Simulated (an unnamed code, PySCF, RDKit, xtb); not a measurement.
# Solving CH4NSn+, step by step, part 2 of 2

Given the formula CH4NSn+ (charge +1) and nothing else, which arrangement of the atoms is the most stable in the gas at 400 K, and what are its properties?

xtb, the unnamed code and PySCF; isolated molecules.

### Step 10. c274 at CCSD(T)/def2-TZVP

input.yaml reads:

```yaml
basis:
  gaussian:
    orbitals: def2-TZVP
crystal:
  periodic: [false, false, false]
  atoms:
    - symbol: C
      position_ang: [0.311710, 1.208932, 0.807938]
    - symbol: "N"
      position_ang: [-0.240754, 0.561686, -0.389581]
    - symbol: Sn
      position_ang: [1.917040, 1.344677, -0.684191]
    - symbol: H
      position_ang: [-0.216449, 2.124553, 1.103257]
    - symbol: H
      position_ang: [0.437884, 0.531687, 1.662309]
    - symbol: H
      position_ang: [-0.438457, -0.437492, -0.315086]
    - symbol: H
      position_ang: [-1.038783, 1.024106, -0.828115]
total_charge: 1
correlation:
  method: ccsd_t
  frozen_orbitals: {Sn: 4, H: 0, "N": 1, C: 1}
```

On the command line:

```
dft run input.yaml --threads 1 --pin off --max-ram 2610MiB --events-out events.jsonl --progress --plain --runs-dir runs
```

The log of the run, shortened:

```text
Warning: RAYON_NUM_THREADS=1 ignored (pool sized by the plan → 1); use --threads N
Functional definition: HF
  name "HF"
[...]
1080 factors; integrals over basis functions are off by at most 1.1e-3 eV
[...]
mean field -8375.39676048 eV, -307.7901538999 hartree, gradient 2.8e-6 eV, S^2 0.000000; 0 other end points of the search recorded, 0 dependent functions left out
6 core orbitals not correlated: weight in the atoms' cores, before any rotation towards them, 1.000 or more for the frozen orbitals, at most 0.000 for the correlated occupied ones
reference -8375.39676048 eV, -307.7901538999 hartree; 13, 13 occupied and 117, 117 virtual orbitals, 1080 factors
second order -18.14301257 eV of doubles, -0.00000000 eV of singles
cycle   1  -17.90248324 eV  change    2.4e-1 eV  update   1.0e-1
[...]
cycle  10  -18.44212450 eV  change    2.2e-5 eV  update   2.3e-5
perturbative correction -0.67919943 eV, -0.0249601187 hartree
Total energy: -8394.51808441 eV, -308.4928495935 hartree
```

It took 65 s on 1 thread of Intel Xeon at 2.50GHz (Skylake/Cascade Lake), shared host; peak memory 0.9 GiB.

### Step 11. Putting it together

Energies in kcal/mol from c677; G adds the thermal terms to the CCSD(T)/def2-TZVP energy. The columns left of the relaxed level are at the tight-binding geometries.

| label | SMILES | spin | GFN2-xTB | HF/STO-3G | r2SCAN-D4/def2-SVP | PBE0-D3(BJ)/def2-SVP | HF/def2-TZVP | MP2/def2-TZVP | CCSD(T)/def2-TZVP | G | share at equilibrium | T1 |
| --- | --- | --- | --- | --- | --- | --- | --- | --- | --- | --- | --- | --- |
| c677 | C[NH+]=[Sn] | singlet | 0.0 | 0.0 | 0.0 | 0.0 | 0.0 | 0.0 | 0.0 | 0.0 | 100.0 % | 0.021 |
| c274 | [CH2]1[NH2+][Sn]1 | singlet | 14.6 | 6.5 | 4.2 | 2.4 | 7.0 | 5.5 | 5.6 | 6.5 | < 0.1 % | 0.015 |
| c248a | C=[NH+][SnH] | singlet | 12.1 | 30.2 | 11.5 | 10.4 | 2.4 | 14.7 | 11.0 | 7.9 | < 0.1 % | 0.015 |

Lowest found: c677, `C[NH+]=[Sn]`, a singlet of point group Cs. Bond lengths: C1–N2 1.458 Å, N2–Sn3 1.990 Å, C1–H4 1.100 Å, C1–H5 1.102 Å, C1–H6 1.102 Å, N2–H7 1.023 Å. Angles: C1–N2–Sn3 128.7°, C1–N2–H7 112.3°, Sn3–N2–H7 119.0°, N2–C1–H4 111.2°, N2–C1–H5 110.7°, N2–C1–H6 110.7°, H4–C1–H5 107.9°, H4–C1–H6 107.9°, H5–C1–H6 108.3°.

```xyz
7

C    -0.3905   -1.0407    0.2046
N     0.7849   -0.2303   -0.0889
Sn    1.2879    0.6621   -1.7955
H    -1.0421   -1.1296   -0.6772
H    -0.9818   -0.5905    1.0178
H    -0.0969   -2.0571    0.5117
H     1.4033   -0.1366    0.7208
```

### Step 12. Density, orbitals and dipole (PBE0/def2-TZVPD)

input.yaml reads:

```yaml
crystal:
  periodic: [false, false, false]
  atoms:
    - {symbol: C, position_ang: [-0.390502, -1.040715, 0.204612]}
    - {symbol: N, position_ang: [0.784944, -0.230261, -0.088947]}
    - {symbol: Sn, position_ang: [1.287939, 0.662071, -1.795455]}
    - {symbol: H, position_ang: [-1.042147, -1.129600, -0.677233]}
    - {symbol: H, position_ang: [-0.981772, -0.590478, 1.017767]}
    - {symbol: H, position_ang: [-0.096920, -2.057090, 0.511735]}
    - {symbol: H, position_ang: [1.403348, -0.136598, 0.720770]}
basis:
  gaussian: {orbitals: def2-TZVPD}
total_charge: 1
hamiltonian: {xc: {name: PBE0}}
output: {forces: true, orbitals: {seedname: orbitals}}
```

On the command line:

```
dft run input.yaml --threads 1 --pin off --max-ram 2610MiB --events-out events.jsonl --progress --plain --runs-dir runs
```

The log of the run, shortened:

```text
Warning: RAYON_NUM_THREADS=1 ignored (pool sized by the plan → 1); use --threads N
[... 2 set-up lines as earlier in the session ...]
[...]
1045 factors; their error is unknown
[...]
mean field -8414.88700961 eV, -309.2413937877 hartree, gradient 5.6e-5 eV, S^2 0.000000; 0 other end points of the search recorded, 0 dependent functions left out
[...]
reference -8414.88704082 eV, -309.2413949348 hartree; 19, 19 occupied and 147, 147 virtual orbitals, 1045 factors
Total energy: -8414.88704082 eV, -309.2413949348 hartree
Atom 0 at    -0.390502    -1.040715     0.204612 Å, force    -0.288249    -0.207223     0.096486 eV/Å
Atom 1 at     0.784944    -0.230261    -0.088947 Å, force     0.337877     0.278136    -0.215242 eV/Å
Atom 2 at     1.287939     0.662071    -1.795455 Å, force    -0.144849    -0.247881     0.465098 eV/Å
Atom 3 at    -1.042147    -1.129600    -0.677233 Å, force     0.173505     0.034148     0.204367 eV/Å
Atom 4 at    -0.981772    -0.590478     1.017767 Å, force     0.163598    -0.099287    -0.216632 eV/Å
Atom 5 at    -0.096920    -2.057090     0.511735 Å, force    -0.058379     0.268477    -0.089743 eV/Å
Atom 6 at     1.403348    -0.136598     0.720770 Å, force    -0.183503    -0.026370    -0.244335 eV/Å
Dipole moment:     0.041504     0.003762     0.061655 e Å
```

It took 12 s on 1 thread of Intel Xeon at 2.50GHz (Skylake/Cascade Lake), shared host.

### Step 13. Frequencies after a tight-binding relaxation (GFN2-xTB)

start.xyz reads:

```xyz
7
c677
C     -0.390502    -1.040715     0.204612
N      0.784944    -0.230261    -0.088947
Sn     1.287939     0.662071    -1.795455
H     -1.042147    -1.129600    -0.677233
H     -0.981772    -0.590478     1.017767
H     -0.096920    -2.057090     0.511735
H      1.403348    -0.136598     0.720770
```

On the command line:

```
xtb start.xyz --gfn 2 --ohess tight --chrg 1
```

The log of the run, shortened:

```text
* xtb version 6.7.1
[...]
          :  # basis functions                  22          :
[...]
          :  # electrons                        16          :
[...]
          :  Hamiltonian                  GFN2-xTB          :
[...]
          :  net charge                          1          :
          :  unpaired electrons                  0          :
[...]
   *** convergence criteria satisfied after 36 iterations ***
[...]
   *** GEOMETRY OPTIMIZATION CONVERGED AFTER 6 ITERATIONS ***
[...]
   *** convergence criteria satisfied after 3 iterations ***
[...]
         ::                     SUMMARY                     ::
         :::::::::::::::::::::::::::::::::::::::::::::::::::::
         :: total energy              -8.782102310016 Eh    ::
         :: gradient norm              0.000081242434 Eh/a0 ::
         :: HOMO-LUMO gap              2.427200229145 eV    ::
         ::.................................................::
         :: SCC energy                -8.858736725550 Eh    ::
         :: -> isotropic ES            0.080152709333 Eh    ::
         :: -> anisotropic ES         -0.012956345738 Eh    ::
         :: -> anisotropic XC          0.000886417501 Eh    ::
         :: -> dispersion             -0.002799482483 Eh    ::
         :: repulsion energy           0.076634415535 Eh    ::
         :: add. restraining           0.000000000000 Eh    ::
         :: total charge               1.000000000000 e     ::
         :::::::::::::::::::::::::::::::::::::::::::::::::::::
[...]
         8        2.0000           -0.5749732             -15.6458 (HOMO)
         9                         -0.4857750             -13.2186 (LUMO)
[...]
     #   Z          covCN         q      C6AA      α(0)
     1   6 C        3.694    -0.077    22.157     6.735
     2   7 N        2.587    -0.198    25.321     7.473
     3  50 Sn       0.843     0.632   473.965    47.806
     4   1 H        0.924     0.118     1.627     1.995
     5   1 H        0.924     0.128     1.548     1.945
     6   1 H        0.924     0.128     1.548     1.945
     7   1 H        0.860     0.268     0.816     1.415
[...]
          | TOTAL ENERGY               -8.782102310016 Eh   |
          | TOTAL ENTHALPY             -8.726963419641 Eh   |
          | TOTAL FREE ENERGY          -8.761351199360 Eh   |
          | GRADIENT NORM               0.000081331690 Eh/α |
[...]
```

### Step 14. Electronic excitations (TD-B3LYP/def2-SVPD)

An in-house driver calls PySCF's response routines at TD-B3LYP/def2-SVPD; it has no typed input.

The log of the run:

```text
coarse grid: 28216 points
cycle   1  E = -304.8950060289  dE = -1.820e+01  |g| = 3.251e+00  |ddm| = 1.322e+01
cycle   2  E = -232.4759872206  dE =  7.242e+01  |g| = 9.923e+00  |ddm| = 2.122e+01
cycle   3  E = -309.0414131419  dE = -7.657e+01  |g| = 8.921e-01  |ddm| = 1.967e+01
cycle   4  E = -308.2987769966  dE =  7.426e-01  |g| = 1.764e+00  |ddm| = 3.585e+00
cycle   5  E = -309.2833920583  dE = -9.846e-01  |g| = 3.859e-01  |ddm| = 2.024e+00
cycle   6  E = -309.3154745333  dE = -3.208e-02  |g| = 1.391e-01  |ddm| = 5.550e-01
cycle   7  E = -309.3200886175  dE = -4.614e-03  |g| = 2.029e-02  |ddm| = 1.756e-01
cycle   8  E = -309.3202037344  dE = -1.151e-04  |g| = 4.448e-03  |ddm| = 3.502e-02
cycle   9  E = -309.3202098348  dE = -6.100e-06  |g| = 9.503e-04  |ddm| = 7.559e-03
final grid: 57736 points
cycle  10  E = -309.3201954558  dE =  5.029e-07  |g| = 1.666e-03  |ddm| = 3.902e-03
cycle  11  E = -309.3201912464  dE =  4.209e-06  |g| = 4.331e-03  |ddm| = 6.380e-03
cycle  12  E = -309.3201962551  dE = -5.009e-06  |g| = 2.866e-04  |ddm| = 4.446e-03
cycle  13  E = -309.3201962777  dE = -2.261e-08  |g| = 3.464e-05  |ddm| = 4.303e-04
cycle  14  E = -309.3201962780  dE = -2.833e-10  |g| = 6.341e-06  |ddm| = 4.271e-05
converged SCF energy = -309.3201962780

Static polarisability (au): isotropic 52.688, principal 40.324 42.866 74.876

Singlet excitations
state   eV       nm        f      main configurations
  1   2.4081    514.9   0.00010   H->L 1.00
  2   4.2244    293.5   0.11647   H->L+1 0.79, H-1->L 0.18
  3   4.2666    290.6   0.05383   H-1->L 0.81, H->L+1 0.17
  4   4.9634    249.8   0.03378   H-1->L+1 0.98
  5   6.0416    205.2   0.01310   H->L+2 0.99
  6   6.1887    200.3   0.02593   H-2->L 0.97
  7   6.7897    182.6   0.00004   H-3->L 0.99
  8   6.9562    178.2   0.04186   H-2->L+1 0.95

Triplet excitations (Tamm-Dancoff, eV): 2.2336 2.4485 3.3853
```

The roots found:

| excited state | energy (eV) | strength |
| --- | --- | --- |
| 1 | 2.408 | 0.0001 |
| 2 | 4.224 | 0.1165 |
| 3 | 4.267 | 0.0538 |
| 4 | 4.963 | 0.0338 |
| 5 | 6.042 | 0.0131 |
| 6 | 6.189 | 0.0259 |
| 7 | 6.790 | 0.0000 |
| 8 | 6.956 | 0.0419 |

### Step 15. One electron fewer at the same geometry (PBE0/def2-TZVPD)

Changes to input.yaml since step 12:

```diff
@@ -12,4 +12,4 @@
   gaussian: {orbitals: def2-TZVPD}
-total_charge: 1
-hamiltonian: {xc: {name: PBE0}}
-output: {forces: true, orbitals: {seedname: orbitals}}
+total_charge: 2
+magnetization: {spin_polarized: true, initial_magnetization: 1}
+hamiltonian: {xc: pbe0}
```

On the command line:

```
dft run input.yaml --threads 1 --pin off --max-ram 2610MiB --events-out events.jsonl --progress --plain --runs-dir runs
```

The log of the run:

```text
Warning: RAYON_NUM_THREADS=1 ignored (pool sized by the plan → 1); use --threads N
[... 2 set-up lines as earlier in the session ...]
  parameter a = 0.25
  parameter kappa = 0.804
  parameter beta = 0.06672455060314922
  exchange = (1 - a)*pbe_x(kappa = kappa, mu = beta*pi^2/3) + a*exact_x
  correlation = pbe_c(beta = beta)
1045 factors; their error is unknown
mean field evaluation 1: about -8355.4344 eV, gradient 9.7e1 eV
mean field evaluation 2: about -8115.9678 eV, gradient 1.8e2 eV
mean field evaluation 4: about -8398.5474 eV, gradient 1.9e1 eV
mean field evaluation 8: about -8400.4787 eV, gradient 4.0e-1 eV
mean field evaluation 16: about -8400.5546 eV, gradient 3.8e-3 eV
mean field -8400.55463332 eV, -308.7146886739 hartree, gradient 8.3e-5 eV, S^2 0.756184; 0 other end points of the search recorded, 0 dependent functions left out
reference -8400.55466039 eV, -308.7146896690 hartree; 19, 18 occupied and 147, 148 virtual orbitals, 1045 factors
Total energy: -8400.55466039 eV, -308.7146896690 hartree
```

Run time: 16 s. Hardware: 1 thread of Intel Xeon at 2.50GHz (Skylake/Cascade Lake), shared host.

Difference from the parent: 14.33 eV.

### Step 16. One electron more at the same geometry (PBE0/def2-TZVPD)

Changes to input.yaml since step 15:

```diff
@@ -11,5 +11,10 @@
 basis:
-  gaussian: {orbitals: def2-TZVPD}
-total_charge: 2
-magnetization: {spin_polarized: true, initial_magnetization: 1}
-hamiltonian: {xc: pbe0}
+  gaussian:
+    orbitals: def2-TZVPD
+magnetization:
+  spin_polarized: true
+  initial_magnetization: 1
+hamiltonian:
+  xc: {name: PBE0}
+scf:
+  lower_state_search: "off"
```

On the command line:

```
dft run input.yaml --threads 1 --pin off --max-ram 2610MiB --events-out events.jsonl --progress --plain --runs-dir runs
```

The log of the run, shortened:

```text
Warning: RAYON_NUM_THREADS=1 ignored (pool sized by the plan → 1); use --threads N
[... 2 set-up lines as earlier in the session ...]
[...]
1045 factors; their error is unknown
[...]
mean field -8421.33625921 eV, -309.4783993392 hartree, gradient 9.7e-6 eV, S^2 0.756264; 0 other end points of the search recorded, 0 dependent functions left out
reference -8421.33629426 eV, -309.4784006274 hartree; 20, 19 occupied and 146, 147 virtual orbitals, 1045 factors
Total energy: -8421.33629426 eV, -309.4784006274 hartree
Checks for a lower state left out: stability, starts, cluster_reference, orbital_swaps, neighbouring_geometries, increment
```

Run time: 10 s. Hardware: 1 thread of Intel Xeon at 2.50GHz (Skylake/Cascade Lake), shared host.

Parent less the species with the added electron: 6.45 eV.

### Step 17. The triplet at the same geometry (PBE0/def2-TZVPD)

input.yaml reads:

```yaml
crystal:
  periodic: [false, false, false]
  atoms:
    - symbol: C
      position_ang: [-0.390502, -1.040715, 0.204612]
    - symbol: "N"
      position_ang: [0.784944, -0.230261, -0.088947]
    - symbol: Sn
      position_ang: [1.287939, 0.662071, -1.795455]
    - symbol: H
      position_ang: [-1.042147, -1.129600, -0.677233]
    - symbol: H
      position_ang: [-0.981772, -0.590478, 1.017767]
    - symbol: H
      position_ang: [-0.096920, -2.057090, 0.511735]
    - symbol: H
      position_ang: [1.403348, -0.136598, 0.720770]
basis:
  gaussian:
    orbitals: def2-TZVPD
total_charge: 1
magnetization:
  spin_polarized: true
  initial_magnetization: 2
hamiltonian:
  xc: {name: PBE0}
```

On the command line:

```
dft run input.yaml --threads 1 --pin off --max-ram 2610MiB --events-out events.jsonl --progress --plain --runs-dir runs
```

The log of the run, shortened:

```text
Warning: RAYON_NUM_THREADS=1 ignored (pool sized by the plan → 1); use --threads N
[... 7 set-up lines as earlier in the session ...]
1045 factors; their error is unknown
mean field evaluation 1: about -8366.1235 eV, gradient 9.2e1 eV
mean field evaluation 2: about -8004.7399 eV, gradient 2.1e2 eV
mean field evaluation 4: about -8409.2050 eV, gradient 2.3e1 eV
mean field evaluation 8: about -8412.5312 eV, gradient 4.7e-1 eV
mean field evaluation 16: about -8412.6039 eV, gradient 6.2e-4 eV
mean field evaluation 32: about -8412.5245 eV, gradient 9.0e-1 eV
mean field -8412.60390002 eV, -309.1574910582 hartree, gradient 1.2e-5 eV, S^2 2.009455; 4 other end points of the search recorded, 0 dependent functions left out
reference -8412.60393555 eV, -309.1574923636 hartree; 20, 18 occupied and 146, 148 virtual orbitals, 1045 factors
Total energy: -8412.60393555 eV, -309.1574923636 hartree
```

Wall time 27 s (1 thread of Intel Xeon at 2.50GHz (Skylake/Cascade Lake), shared host).

It lies 2.28 eV above the singlet.

### Step 18. Stability of the closed-shell solution (PBE0/def2-SVP)

mol.xyz reads:

```xyz
7

C     -0.390502    -1.040715     0.204612
N      0.784944    -0.230261    -0.088947
Sn     1.287939     0.662071    -1.795455
H     -1.042147    -1.129600    -0.677233
H     -0.981772    -0.590478     1.017767
H     -0.096920    -2.057090     0.511735
H      1.403348    -0.136598     0.720770
```

run.py reads:

```python
from pyscf import gto, dft

molecule = gto.M(
    atom='mol.xyz',
    ecp={'Sn': 'def2-svp'},
    max_memory=1860,
    charge=1,
    basis='def2-svp',
    verbose=3,
)

ks = dft.RKS(molecule, xc='pbe0')
ks = ks.density_fit(auxbasis='def2-universal-jkfit')
ks.grids.level = 3
ks.max_cycle = 100
ks.kernel()
if not ks.converged:
    ks = ks.newton().run(ks.mo_coeff, ks.mo_occ)

e_final = ks.e_tot
print('E(%s) = %.9f' % ('PBE0', e_final))
mo_i, mo_e, stable_i, stable_e = ks.stability(internal=True, external=True, return_status=True)
print('stable: internal', stable_i, 'external', stable_e)
```

On the command line:

```
OMP_NUM_THREADS=1 python run.py
```

The log of the run:

```text
converged SCF energy = -309.126331667563
E(PBE0) = -309.126331668
<class 'pyscf.df.df_jk.DFRKS'> wavefunction is stable in the internal stability analysis
<class 'pyscf.df.df_jk.DFRKS'> wavefunction is stable in the real -> complex stability analysis
<class 'pyscf.df.df_jk.DFRKS'> wavefunction is stable in the RHF/RKS -> UHF/UKS stability analysis
stable: internal True external True
```

### Step 19. What came out

What follows sums up all 2 parts.

| quantity | value |
| --- | --- |
| lowest structure found | C[NH+]=[Sn], singlet, Cs |
| next finalist | [CH2]1[NH2+][Sn]1, singlet, 6.5 kcal/mol higher in G |
| share at equilibrium, among the finalists | 100.0 % |
| funnel | 40 starts, 30 minima at GFN2-xTB, 11 screening runs, 4 relaxed, 3 ranked |
| harmonic wavenumbers, lowest and highest (PBE0-D3(BJ)/def2-SVP) | 166 and 3539 cm⁻¹ |
| rotational constants, same geometry | 1.528, 0.09932, 0.09494 cm⁻¹ |
| HOMO energy (PBE0/def2-TZVPD) | -12.38 eV |
| LUMO energy (PBE0/def2-TZVPD) | -8.40 eV |
| HOMO–LUMO gap (PBE0/def2-TZVPD) | 3.98 eV |
| lowest excitation (TD-B3LYP/def2-SVPD) | 2.41 eV (f = 0.000) |
| strongest of the states computed, same level | 4.22 eV (f = 0.116) |
| lowest triplet excitation, same level, Tamm-Dancoff | 2.23 eV |
| vertical ionisation energy | 14.33 eV |
| vertical recombination energy (electron added) | 6.45 eV |
| vertical triplet less singlet | +2.28 eV |

What this shows: The lowest structure found is `C[NH+]=[Sn]`. Among the finalists first place is clear (6.5 kcal/mol); structures outside the list aren't covered. GFN2-xTB, HF/STO-3G, r2SCAN-D4/def2-SVP, PBE0-D3(BJ)/def2-SVP, HF/def2-TZVP and MP2/def2-TZVP already put its bonding pattern lowest among the structures in one piece. A large T1 diagnostic among the finalists warns that one reference determinant may not suffice. It concerns: the winner. Spin-orbit coupling, which matters for elements this heavy, is left out. One minimum inside the window was never screened. The search is not exhaustive (a finite list of starts, one conformer a finalist), so a lower isomer can't be ruled out. Patterns outside the rules of the enumeration were met only by chance.
